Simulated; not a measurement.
# A Ti vacancy in rutile TiO2, 71 atoms, charge −4, part 2 of 4

unnamed code, PAW.

### Step 3. HSE06 on the final geometry

Contents of in.yaml:

```yaml
crystal:
  lattice:
    - [9.182828, 0.000000, 0.000000]
    - [0.000000, 9.182828, 0.000000]
    - [0.000000, 0.000000, 8.816612]
  atoms:
    - { symbol: Ti, position: [0.999665, 0.999501, 0.994790] }
    - { symbol: Ti, position: [0.999794, 0.999760, 0.327653] }
    - { symbol: Ti, position: [0.000049, 0.999938, 0.661058] }
    - { symbol: Ti, position: [0.000237, 0.500001, 0.000553] }
    - { symbol: Ti, position: [0.999852, 0.499798, 0.334330] }
    - { symbol: Ti, position: [0.999640, 0.499478, 0.668042] }
    - { symbol: Ti, position: [0.500253, 0.000183, 0.000507] }
    - { symbol: Ti, position: [0.499892, 0.999770, 0.334289] }
    - { symbol: Ti, position: [0.499539, 0.999305, 0.667987] }
    - { symbol: Ti, position: [0.499544, 0.499236, 0.012636] }
    - { symbol: Ti, position: [0.500219, 0.499999, 0.655639] }
    - { symbol: Ti, position: [0.255371, 0.255242, 0.172675] }
    - { symbol: Ti, position: [0.256006, 0.255857, 0.495966] }
    - { symbol: Ti, position: [0.246179, 0.245907, 0.834193] }
    - { symbol: Ti, position: [0.255911, 0.744664, 0.167155] }
    - { symbol: Ti, position: [0.254924, 0.743858, 0.500253] }
    - { symbol: Ti, position: [0.255176, 0.744490, 0.833778] }
    - { symbol: Ti, position: [0.744886, 0.255707, 0.167116] }
    - { symbol: Ti, position: [0.744000, 0.254792, 0.500228] }
    - { symbol: Ti, position: [0.744740, 0.254928, 0.833576] }
    - { symbol: Ti, position: [0.743911, 0.743795, 0.170185] }
    - { symbol: Ti, position: [0.744219, 0.744059, 0.493619] }
    - { symbol: Ti, position: [0.753656, 0.753405, 0.832252] }
    - { symbol: O, position: [0.152288, 0.152193, 0.998887] }
    - { symbol: O, position: [0.151270, 0.151267, 0.334046] }
    - { symbol: O, position: [0.152405, 0.152322, 0.668649] }
    - { symbol: O, position: [0.145894, 0.654757, 0.998521] }
    - { symbol: O, position: [0.150593, 0.651820, 0.333763] }
    - { symbol: O, position: [0.145778, 0.654922, 0.669280] }
    - { symbol: O, position: [0.654750, 0.145896, 0.998536] }
    - { symbol: O, position: [0.651932, 0.150506, 0.333729] }
    - { symbol: O, position: [0.654928, 0.145775, 0.669295] }
    - { symbol: O, position: [0.652641, 0.652632, 0.999826] }
    - { symbol: O, position: [0.657413, 0.657333, 0.333269] }
    - { symbol: O, position: [0.652937, 0.652848, 0.667786] }
    - { symbol: O, position: [0.346875, 0.346821, 0.999938] }
    - { symbol: O, position: [0.342347, 0.342244, 0.333780] }
    - { symbol: O, position: [0.347014, 0.346962, 0.667868] }
    - { symbol: O, position: [0.344887, 0.853849, 0.998535] }
    - { symbol: O, position: [0.347880, 0.849129, 0.333991] }
    - { symbol: O, position: [0.344832, 0.853932, 0.669321] }
    - { symbol: O, position: [0.853846, 0.344919, 0.998555] }
    - { symbol: O, position: [0.849215, 0.347770, 0.333974] }
    - { symbol: O, position: [0.853942, 0.344848, 0.669296] }
    - { symbol: O, position: [0.847190, 0.847084, 0.999203] }
    - { symbol: O, position: [0.848443, 0.848456, 0.334242] }
    - { symbol: O, position: [0.847687, 0.847662, 0.668972] }
    - { symbol: O, position: [0.098102, 0.403508, 0.167582] }
    - { symbol: O, position: [0.098301, 0.403734, 0.500739] }
    - { symbol: O, position: [0.100101, 0.404754, 0.834169] }
    - { symbol: O, position: [0.096900, 0.902691, 0.166585] }
    - { symbol: O, position: [0.097125, 0.902724, 0.501473] }
    - { symbol: O, position: [0.097352, 0.902321, 0.834358] }
    - { symbol: O, position: [0.606665, 0.393062, 0.147738] }
    - { symbol: O, position: [0.606719, 0.393015, 0.520544] }
    - { symbol: O, position: [0.599839, 0.399904, 0.834079] }
    - { symbol: O, position: [0.596185, 0.901607, 0.167612] }
    - { symbol: O, position: [0.596006, 0.901384, 0.500794] }
    - { symbol: O, position: [0.594964, 0.899615, 0.834192] }
    - { symbol: O, position: [0.403585, 0.098051, 0.167602] }
    - { symbol: O, position: [0.403823, 0.098253, 0.500732] }
    - { symbol: O, position: [0.404835, 0.100065, 0.834149] }
    - { symbol: O, position: [0.393137, 0.606579, 0.147759] }
    - { symbol: O, position: [0.393097, 0.606689, 0.520542] }
    - { symbol: O, position: [0.399871, 0.599840, 0.834066] }
    - { symbol: O, position: [0.902684, 0.096920, 0.166544] }
    - { symbol: O, position: [0.902714, 0.097124, 0.501513] }
    - { symbol: O, position: [0.902285, 0.097429, 0.834416] }
    - { symbol: O, position: [0.901643, 0.596102, 0.167636] }
    - { symbol: O, position: [0.901451, 0.595945, 0.500775] }
    - { symbol: O, position: [0.899654, 0.594892, 0.834177] }
  symmetry: { detect: false }
kpoints:
  mp_grid: { grid: [1, 1, 1], shift: [0.25, 0.25, 0.25] }
hamiltonian:
  xc: hse06
total_charge: -4
scf:
  occupations: { method: fermi_dirac, width: 0.01 }
output:
  forces: true
  eigenvalues: true
  populations: true
  charged_corrections: { epsilon: 100 }
  eigenstates: { kpoints: [[0.25, 0.25, 0.25]], e_range: [-6.0, 6.0], localisation: true }
```

Started as:

```
$ dft run in.yaml --threads 4 --pin off --max-ram 42750MiB --runs-dir r --events-out ev --progress --plain --backend cuda --devices 0, --max-vram 37GiB
```

What it wrote:

```text
Pseudopotentials: kind: paw
Functional definition: HSE06
  parameter a = 0.25
  parameter omega = 0.11/bohr
  exchange = pbe_x - a*pbe_x_sr(omega) + a*exact_x_sr(omega)
  correlation = pbe_c
Crystal: 71 atoms, lattice volume = 743.455 Å³
Basis set: ecut = 420 eV, 14577 PW (Γ), exchange–correlation on 128×128×120 points (8 copies of the dense FFT grid, shifted against one another)
Bands: 355, of which v1, the nominal top of the filled ones, is band 284 counted from 1 (283 counted from 0)
Symmetry: 1 space group operations
k-points: 1
Non-local potential: Ti, projectors of the file, l = 0: 3, l = 1: 2, l = 2: 3, l = 3: 1
Non-local potential: O, projectors of the file, l = 0: 2, l = 1: 2, l = 2: 1
PAW form: soft (Blöchl's): semilocal exchange-correlation on the pseudo side does not see the compensation charge
PAW frozen core: Ti, regenerated for the run's functional, and the local potential with it (the file was generated under x = pbe(κ = 0.804, μ = 0.2195149727645171), c = pbe(β = 0.06672455060314922))
PAW frozen core: O, regenerated for the run's functional, and the local potential with it (the file was generated under x = pbe(κ = 0.804, μ = 0.2195149727645171), c = pbe(β = 0.06672455060314922))
PAW one-centre angular grid: Ti, 590 points (default); XC on 64 Gauss nodes
PAW one-centre angular grid: O, 110 points (default); XC on 96 Gauss nodes
Initial density: superposition of atomic densities (neutral atoms scaled as one to the charged cell's electrons: chi_scale 0, normalization atom), corrected by the library's trained network
Initial wavefunctions: pseudopotential atomic-orbital guess
Functional: x = pbe(κ = 0.804, μ = 0.2195149727645171), c = pbe(β = 0.06672455060314922), warm-up for x = pbe(κ = 0.804, μ = 0.2195149727645171) + 0.25 (exact − pbe) at short range (hse, ω = 0.20786987370883472 Å⁻¹), c = pbe(β = 0.06672455060314922); HSE06 as pw.x's `hse` composes it (authors' and Libxc's form: `xc: wpbeh`)
SCF iter   1: F=—  HF=-84779.839497 eV  |F-HF|=—  |Δ(HF+E_count)|=         —  Δρ=1.58e-2  dr2=2.22e0  ethr=1.77e-3  ⟨swp⟩=5.0  Hψ=1437  notcnv=0
preconditioner: auto → none  [insulator: Δε(μ)=2.352 eV  Ē_g=9.827 eV  σ=0.010 eV  W_gap=1.00  n_scr=234 (ndim 8)  ℏωp=26.7 eV  f_vac=0.025  D(μ)=0.00/eV (n_scr^D=0)]
SCF iter   2: F=—  HF=-84780.069049 eV  |F-HF|=—  |Δ(HF+E_count)|=   2.30e-1  Δρ=2.33e-2  dr2=5.61e0  ethr=3.92e-4  ⟨swp⟩=6.0  Hψ=1220  notcnv=0  recentre
SCF iter   3: F=—  HF=-84779.376564 eV  |F-HF|=—  |Δ(HF+E_count)|=   6.92e-1  Δρ=7.20e-3  dr2=5.56e-1  ethr=3.92e-4  ⟨swp⟩=6.0  Hψ=1061  notcnv=0
iter 4 solved again at ethr=7.67e-6 eV; its pass at ethr=9.78e-5 eV (dr2=4.36e-2 eV) is discarded
SCF iter   4: F=—  HF=-84779.285164 eV  |F-HF|=—  |Δ(HF+E_count)|=   9.14e-2  Δρ=2.05e-3  dr2=4.31e-2  ethr=7.67e-6  ⟨swp⟩=7.0  Hψ=1726  notcnv=0  defer=2
SCF iter   5: F=—  HF=-84779.281932 eV  |F-HF|=—  |Δ(HF+E_count)|=   3.23e-3  Δρ=7.65e-4  dr2=2.15e-3  ethr=7.60e-6  ⟨swp⟩=6.0  Hψ=855  notcnv=0
SCF iter   6: F=—  HF=-84779.287657 eV  |F-HF|=—  |Δ(HF+E_count)|=   5.72e-3  Δρ=8.49e-4  dr2=1.17e-2  ethr=3.79e-7  ⟨swp⟩=7.0  Hψ=1210  notcnv=0  defer=1
SCF iter   7: F=—  HF=-84779.286886 eV  |F-HF|=—  |Δ(HF+E_count)|=   7.71e-4  Δρ=2.50e-4  dr2=6.92e-4  ethr=3.79e-7  ⟨swp⟩=6.0  Hψ=1125  notcnv=0  defer=2
SCF iter   8: F=-84779.286741 eV  HF=-84779.286798 eV  |F-HF|=5.71e-5  |Δ(HF+E_count)|=   8.81e-5  Δρ=1.02e-4  dr2=7.78e-5  ethr=1.22e-7  ⟨swp⟩=6.0  Hψ=720  notcnv=0
SCF 1 stopped early in 8 iterations: F = -84779.286741 eV  dr2 = 7.78e-5
Initial density: handed on by an earlier stage of this run
Initial wavefunctions: those handed on with the density
Functional: x = pbe(κ = 0.804, μ = 0.2195149727645171) + 0.25 (exact − pbe) at short range (hse, ω = 0.20786987370883472 Å⁻¹), c = pbe(β = 0.06672455060314922); HSE06 as pw.x's `hse` composes it (authors' and Libxc's form: `xc: wpbeh`)
Exchange kernel: α = 0.2500, screened, ω = 0.2079 Å⁻¹, Wigner–Seitz truncation, v(0) = 853.4098 eV·Å³, q-mesh 1×1×1, nearest image of the exchange supercell L = 8.82 Å, pair-density grid 45×45×45, without the augmentation charges, whose exchange is taken in its separable form (sized by the pseudopotential files, 64×64×60 at the most)
Frozen-core exchange: fock
SCF iter   1: F=—  HF=-84764.729418 eV  |F-HF|=—  |Δ(HF+E_count)|=         —  Δρ=3.58e-2  dr2=1.35e1  ethr=1.37e-7  ⟨swp⟩=7.0  Hψ=2051  notcnv=0
preconditioner: auto → none  [insulator: Δε(μ)=4.507 eV  Ē_g=12.601 eV  σ=0.010 eV  W_gap=1.00  n_scr=234 (ndim 8)  ℏωp=26.7 eV  f_vac=0.021  D(μ)=0.00/eV (n_scr^D=0)]
[... 8 lines left out ...]
  Residual-converged pass: ⟨swp⟩=4.0  Hψ=1080  notcnv=0  max |occ|·‖R‖ = 4.9e-6 eV (tolerance 6.7e-6 eV)  dr2=1.22e-4  dr2_onsite=3.62e-6  max |Δocc| = 0.0e0
hybrid outer 1: dexx = +6.184e-1 eV, tail = 1.21e-3 eV
[... 1 line left out ...]
preconditioner: auto → none  [insulator: Δε(μ)=3.618 eV  Ē_g=11.860 eV  σ=0.010 eV  W_gap=1.00  n_scr=234 (ndim 8)  ℏωp=26.7 eV  f_vac=0.023  D(μ)=0.00/eV (n_scr^D=0)]
[... 1 line left out ...]
SCF iter   3: F=—  HF=-84761.676531 eV  |F-HF|=—  |Δ(HF+E_count)|=   4.06e-5  Δρ=3.54e-5  dr2=1.55e-5  ethr=2.19e-9  ⟨swp⟩=5.0  Hψ=1225  notcnv=0
SCF iter   4: F=—  HF=-84761.676528 eV  |F-HF|=—  |Δ(HF+E_count)|=   2.71e-6  Δρ=1.30e-5  dr2=1.73e-6  ethr=2.19e-9  ⟨swp⟩=4.0  Hψ=753  notcnv=0
SCF iter   5: F=—  HF=-84761.676528 eV  |F-HF|=—  |Δ(HF+E_count)|=   3.22e-7  Δρ=5.55e-6  dr2=3.17e-7  ethr=2.68e-10  ⟨swp⟩=4.0  Hψ=789  notcnv=0
SCF iter   6: F=—  HF=-84761.676530 eV  |F-HF|=—  |Δ(HF+E_count)|=   2.04e-6  Δρ=7.80e-6  dr2=3.92e-7  ethr=2.30e-11  ⟨swp⟩=6.0  Hψ=1400  notcnv=0
SCF iter   7: F=—  HF=-84761.676530 eV  |F-HF|=—  |Δ(HF+E_count)|=   7.94e-8  Δρ=2.90e-6  dr2=4.32e-8  ethr=2.30e-11  ⟨swp⟩=4.0  Hψ=889  notcnv=0
SCF iter   8: F=—  HF=-84761.676530 eV  |F-HF|=—  |Δ(HF+E_count)|=   8.72e-9  Δρ=1.57e-6  dr2=3.05e-8  ethr=8.95e-12 (applied; sched 6.82e-12)  ⟨swp⟩=3.0  Hψ=754  notcnv=0
SCF iter   9: F=-84761.676530 eV  HF=-84761.676530 eV  |F-HF|=1.04e-8  |Δ(HF+E_count)|=   1.46e-7  Δρ=1.77e-6  dr2=1.64e-8  ethr=4.23e-12 (applied; sched 1.51e-12)  ⟨swp⟩=8.0  Hψ=1208  notcnv=0
SCF 3 converged in 9 iterations: F = -84761.676530 eV  dr2 = 1.64e-8
  Residual-converged pass: ⟨swp⟩=2.0  Hψ=638  notcnv=0  max |occ|·‖R‖ = 1.3e-6 eV (tolerance 2.6e-6 eV)  dr2=1.65e-8  dr2_onsite=1.55e-9  max |Δocc| = 0.0e0
hybrid outer 2: dexx = +5.375e-5 eV, tail = 2.71e-7 eV, Δε = 3.74e-3 eV (about 5.98e-5 eV left of the loop's levels), ΔF = 1.53e-2 eV/Å (tail 1.31e-3)
SCF iter   1: F=—  HF=-84761.676532 eV  |F-HF|=—  |Δ(HF+E_count)|=         —  Δρ=4.33e-6  dr2=1.53e-7  ethr=2.38e-10  ⟨swp⟩=13.0  Hψ=1262  notcnv=0
preconditioner: auto → none  [insulator: Δε(μ)=3.616 eV  Ē_g=11.858 eV  σ=0.010 eV  W_gap=1.00  n_scr=234 (ndim 8)  ℏωp=26.7 eV  f_vac=0.023  D(μ)=0.00/eV (n_scr^D=0)]
SCF iter   2: F=—  HF=-84761.676532 eV  |F-HF|=—  |Δ(HF+E_count)|=   3.20e-8  Δρ=2.30e-6  dr2=4.66e-8  ethr=2.52e-11  ⟨swp⟩=4.0  Hψ=782  notcnv=0
SCF iter   3: F=-84761.676532 eV  HF=-84761.676532 eV  |F-HF|=2.07e-9  |Δ(HF+E_count)|=   9.20e-9  Δρ=6.39e-7  dr2=7.47e-9  ethr=9.14e-12 (applied; sched 6.36e-12)  ⟨swp⟩=3.0  Hψ=770  notcnv=0
SCF 4 converged in 3 iterations: F = -84761.676532 eV  dr2 = 7.47e-9
  Residual-converged pass: ⟨swp⟩=3.0  Hψ=641  notcnv=0  max |occ|·‖R‖ = 2.9e-6 eV (tolerance 3.6e-6 eV)  dr2=7.83e-9  dr2_onsite=3.40e-10  max |Δocc| = 0.0e0
[... from here the SCF cycle lines were not kept, up to the last twenty ...]
hybrid outer 3: dexx = +1.937e-8 eV, tail = 1.57e-8 eV, Δε = 1.08e-4 eV (about 2.79e-5 eV left of the loop's levels), ΔF = 2.30e-4 eV/Å (tail 2.97e-4)
NSCF: frozen V_eff on 1 k-points
hybrid SCF converged: 3 outer / 21 inner (+8 warm-up), last move |dexx| = 1.94e-8 eV, tail = 1.57e-8 eV
Stability not checked: this state was not tested for a lower state beside it, because the functional holds exact exchange (a hybrid, or Hartree-Fock), whose exchange loop this test does not read (fock_operator; see scf.lower_state_search)
Free energy (F): -84761.676532 eV
Harris-Foulkes:  -84761.676532 eV  (|F-HF|=2.07e-9)
Internal energy: -84761.676532 eV  (E = F + TS)
E sigma→0 (E₀):  -84761.676532 eV
Fermi energy:    9.527678 eV
--- Per-component energies (eV) ---
  E_band       = -5946.773906
  E_kinetic    = 14821.212692
  E_local      = -37348.763812  (includes V_loc(G=0)·N_el)
  E_nonlocal   = 2246.365686
  E_hartree    = 14250.006154
  E_xc         = -4713.775860
  E_vxc        = -5920.446376  (∫ρ·V_xc dr)
  E_exx        = -1855.648049  (= α·E_x^exact, valence–valence)
  E_paw        = -30892.589285  (= ΣΔE_a)
  E_vpaw       = -4533.981715  (= ΣTr[D̂ρ^β])
  E_aug_tail   = 0.120084  (compensation charges beyond the density's cutoff)
  E_ewald      = -41263.369903
  E_core_change = -5.234249  (= ΣΔE_core)
  E_smearing   = -0.000000  (= −TS)
  E_closure    = 0.000008  (closes the sum)
  E_deformation_potential = -74.036676  (in the stress; not in F)
  Σ components = -84761.676532   (vs F -84761.676532, Δ=1.46e-11)
--- Forces (eV/Å), atoms counted from 1 ---
  atom   1  Ti     0.00098179    -0.00277061     0.00062323
  atom   2  Ti     0.00008719    -0.00262744    -0.00786760
  atom   3  Ti     0.00421824     0.00146057    -0.04676360
  atom   4  Ti     0.00172645     0.00632575     0.02537531
  atom   5  Ti     0.00009137     0.00487352    -0.00924848
  atom   6  Ti    -0.00253433     0.00300189    -0.03786170
  atom   7  Ti    -0.00243012    -0.00202643     0.02608823
  atom   8  Ti    -0.00360616    -0.00078241    -0.00955845
  atom   9  Ti    -0.00301408    -0.00257770    -0.03693813
  atom  10  Ti    -0.00129637     0.00543121     0.27763131
  atom  11  Ti    -0.00305203     0.00365187    -0.28811231
  atom  12  Ti     0.10592769     0.10614387     0.17931871
  atom  13  Ti     0.10146404     0.10187131    -0.16589437
  atom  14  Ti     0.01783329     0.02170238    -0.00186337
  atom  15  Ti     0.23757487    -0.24522139    -0.04398963
  atom  16  Ti     0.24779221    -0.24009478     0.04274682
  atom  17  Ti     0.07992414    -0.08061278    -0.00475313
  atom  18  Ti    -0.24543015     0.23653603    -0.04050717
  atom  19  Ti    -0.23874507     0.24470139     0.04042399
  atom  20  Ti    -0.08208151     0.08145300    -0.00322930
  atom  21  Ti    -0.10081026    -0.10104015     0.19664234
  atom  22  Ti    -0.10338582    -0.10300507    -0.15340601
  atom  23  Ti    -0.02364372    -0.02059548    -0.01209846
  atom  24  O      0.07645408     0.07711955    -0.08176066
  atom  25  O      0.07323287     0.07144551    -0.00946878
  atom  26  O      0.07019462     0.07128556     0.07980044
  atom  27  O      0.05582626     0.03230220    -0.02094727
  atom  28  O      0.04034522     0.05238160     0.01509549
  atom  29  O      0.05464855     0.03308220     0.04654734
  atom  30  O      0.03694105     0.05398080    -0.02389071
  atom  31  O      0.05186496     0.04356897     0.01685866
  atom  32  O      0.04053773     0.05689827     0.04701601
  atom  33  O      0.13882426     0.13610863     0.02855804
  atom  34  O      0.35692474     0.35769857     0.01329931
  atom  35  O      0.13140444     0.13279365    -0.01287780
  atom  36  O     -0.13102323    -0.13203221     0.02575290
  atom  37  O     -0.35806383    -0.35640730     0.00677583
  atom  38  O     -0.13772056    -0.13767773    -0.01919214
  atom  39  O     -0.03194678    -0.05620506    -0.01985952
  atom  40  O     -0.05063285    -0.03999480     0.00550210
  atom  41  O     -0.02946294    -0.05252029     0.04694816
  atom  42  O     -0.05395083    -0.03766194    -0.02227464
  atom  43  O     -0.04331513    -0.04956721     0.00621900
  atom  44  O     -0.05614556    -0.03820803     0.04960899
  atom  45  O     -0.06566945    -0.06357826    -0.08184734
  atom  46  O     -0.06994862    -0.07233644    -0.01893385
  atom  47  O     -0.08140718    -0.08268966     0.07660249
  atom  48  O     -0.12164577     0.11877766    -0.02104231
  atom  49  O     -0.12392866     0.11760476     0.00465898
  atom  50  O     -0.11357281     0.07527171    -0.00880936
  atom  51  O     -0.13331100     0.13458326     0.02421680
  atom  52  O     -0.13747086     0.13187375     0.00794633
  atom  53  O     -0.12863599     0.12856291     0.00704494
  atom  54  O      0.12395299    -0.12359312    -0.12272191
  atom  55  O      0.12432271    -0.12613770     0.10968730
  atom  56  O      0.03765598    -0.03986424     0.00094429
  atom  57  O     -0.12053789     0.11936413    -0.02720317
  atom  58  O     -0.11894224     0.12818629    -0.00205008
  atom  59  O     -0.07636692     0.11374030    -0.01235139
  atom  60  O      0.11895685    -0.12271302    -0.02092370
  atom  61  O      0.11761882    -0.12555076     0.00331559
  atom  62  O      0.07539854    -0.11477289    -0.00728938
  atom  63  O     -0.12339200     0.12372259    -0.12845433
  atom  64  O     -0.12574904     0.12271396     0.11538912
  atom  65  O     -0.03648316     0.03526623     0.00032196
  atom  66  O      0.13314885    -0.13216538     0.02488453
  atom  67  O      0.13098907    -0.13554150     0.00730788
  atom  68  O      0.12789978    -0.12870202     0.00572385
  atom  69  O      0.12045540    -0.12040069    -0.02651417
  atom  70  O      0.12894091    -0.11937673    -0.00302666
  atom  71  O      0.11518942    -0.07643917    -0.01136246
  max |Σ_I F_I| component: 1.71e-5 eV/Å
--- Charged-cell corrections in eV (Makov–Payne, q = -4.000 e, ε = 100.000) ---
  F (periodic)     = -84761.676532  (uncorrected; the corrections below are reported, never added to it)
  E_corr1          = +0.360594  (monopole, q²α_M/2εL)
  F Makov-Payne    = -84761.315937  (F + E_corr1; no measured alignment; for a localised charge, not one spread in a band: unchecked)
--- Band table (eV) ---
  k-point 0: bands = [... 272 lower levels ..., "6.8838", "6.9629", "7.0175", "7.0979", "7.1221", "7.1539", "7.1990", "7.2135", "7.3355", "7.3784", "7.3903", "7.7199", "11.3355", "11.4065", "11.5625", "11.6864", "11.6983", "11.7546", "11.7858", "11.8364", "11.8506", "11.9174", "11.9373", "11.9758", ... 59 higher levels ...]
--- Löwdin populations: 71 sites ---
  site symbol       q [e]
     0     Ti     10.5152
     1     Ti     10.5143
     2     Ti     10.5153
     3     Ti     10.5079
     4     Ti     10.5018
     5     Ti     10.5079
     6     Ti     10.5078
     7     Ti     10.5018
     8     Ti     10.5079
     9     Ti     10.5170
    10     Ti     10.5171
    11     Ti     10.5294
    12     Ti     10.5289
    13     Ti     10.5091
    14     Ti     10.5300
    15     Ti     10.5303
    16     Ti     10.5112
    17     Ti     10.5294
    18     Ti     10.5299
    19     Ti     10.5107
    20     Ti     10.5276
    21     Ti     10.5314
    22     Ti     10.5093
    23      O      6.7706
    24      O      6.7662
    25      O      6.7718
    26      O      6.7589
    27      O      6.7557
    28      O      6.7599
    29      O      6.7587
    30      O      6.7556
    31      O      6.7598
    32      O      6.7605
    33      O      6.5964
    34      O      6.7634
    35      O      6.7629
    36      O      6.5964
    37      O      6.7623
    38      O      6.7601
    39      O      6.7557
    40      O      6.7585
    41      O      6.7599
    42      O      6.7555
    43      O      6.7584
    44      O      6.7729
    45      O      6.7661
    46      O      6.7691
    47      O      6.7552
    48      O      6.7552
    49      O      6.7515
    50      O      6.7774
    51      O      6.7765
    52      O      6.7752
    53      O      6.6351
    54      O      6.6358
    55      O      6.7893
    56      O      6.7553
    57      O      6.7551
    58      O      6.7517
    59      O      6.7553
    60      O      6.7553
    61      O      6.7515
    62      O      6.6353
    63      O      6.6360
    64      O      6.7885
    65      O      6.7777
    66      O      6.7768
    67      O      6.7756
    68      O      6.7555
    69      O      6.7553
    70      O      6.7517
  spilling = 0.004094 (of n_electrons = 568.000000)
```

Wall time 29 s (1 × NVIDIA H100 80GB HBM3 with 4 threads of AMD EPYC 7R13, shared host); peak host memory 2.7 GiB.

Spacing of the frontier levels at the single k point (¼, ¼, ¼): 3.62 eV (7.720 to 11.336 eV). This point lies off Γ, so the spacing can exceed the gap by much.

The states next to the gap (eigenstates.tsv), from the top filled level:

```csv
level (eV),spin,filling,atoms sharing it,main element,its share,largest atom
-0.34,both,2.00,28.0,O,0.96,–
-0.33,both,2.00,36.1,O,0.96,–
0.00,both,2.00,46.5,O,0.97,–
3.62,both,0.00,13.2,Ti,0.81,Ti5 (0.11)
3.69,both,0.00,19.0,Ti,0.82,–
3.84,both,0.00,22.4,Ti,0.82,–
3.97,both,0.00,29.6,Ti,0.83,–
3.98,both,0.00,20.0,Ti,0.80,–
```

The largest force by HSE06 is 0.51 eV/Å, on O34: the geometry is not this level's minimum.

[end of part 2 of 4]
